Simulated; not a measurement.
# CoIr2: the cost of one run

Method: DFT PBEsol, scalar-relativistic, plane waves, PAW.

1 further run of the same task is left out (set aside as unsound or not needed).

## (1) The system as given

The structure is tetragonal, space group I4/mcm (No. 140). Conventional cell: a = 6.280 Å, b = 6.280 Å, c = 5.398 Å, α = 90.00°, β = 90.00°, γ = 90.00°. Co (site symmetry 422) has 2 Co at 2.70 Å and 8 Sn at 2.70 Å as nearest neighbours. Sn (site symmetry m2m) is surrounded by 4 Co at 2.70 Å and 3 Sn at 2.95 to 3.08 Å.

As a file:

```
Co Sn
1.0
    -3.13979    3.13979    2.69876
     3.13979   -3.13979    2.69876
     3.13979    3.13979   -2.69876
Co Sn
2 4
Direct
  0.25000 0.25000 0.00000
  0.75000 0.75000 0.00000
  0.66633 0.16633 0.83266
  0.16633 0.33367 0.50000
  0.33367 0.83367 0.16734
  0.83367 0.66633 0.50000
```

It is the result of an earlier relaxation at this level (volume 17.74 Å³/atom; gap on the mesh: none (metal)).

## (2) Swap Sn → Ir

The start of CoIr2: fractional positions of relaxed CoSn2, cell scaled by 1.007, a guess from tabulated radii. Atoms that may carry a moment start with parallel spins.

## (3) A first look at the start (CoIr2)

The input, input.yaml:

```yaml
crystal:
  lattice:
    - [-3.160743214, 3.160743214, 2.7167725777]
    - [3.160743214, -3.160743214, 2.7167725777]
    - [3.160743214, 3.160743214, -2.7167725777]
  atoms:
    - { symbol: Co, position: [0.25, 0.25, 0.0], spin: 3.0 }
    - { symbol: Co, position: [0.75, 0.75, 0.0], spin: 3.0 }
    - { symbol: Ir, position: [0.6663276326, 0.1663276326, 0.8326552652] }
    - { symbol: Ir, position: [0.1663276326, 0.3336723674, 0.5] }
    - { symbol: Ir, position: [0.3336723674, 0.8336723674, 0.1673447348] }
    - { symbol: Ir, position: [0.8336723674, 0.6663276326, 0.5] }
basis:
  ecutwfc: 420
kpoints:
  mp_grid: { grid: [4, 4, 4] }
hamiltonian:
  xc: pbesol
scf:
  occupations: { method: gaussian, width: 0.1 }
  lower_state_search: "off"
output:
  forces: true
  stress: true
  eigenvalues: true
  populations: true
magnetization:
  spin_polarized: true
```

Run with:

```console
$ dft run input.yaml --threads 1 --pin off --max-ram 2560MiB --backend cpu --events-out ev --progress --plain --runs-dir out
```

What time and memory should one allow on 1 thread of Intel Xeon 6975P-C (Granite Rapids), shared host?

About 10 s, with a peak of 0.52 GiB.
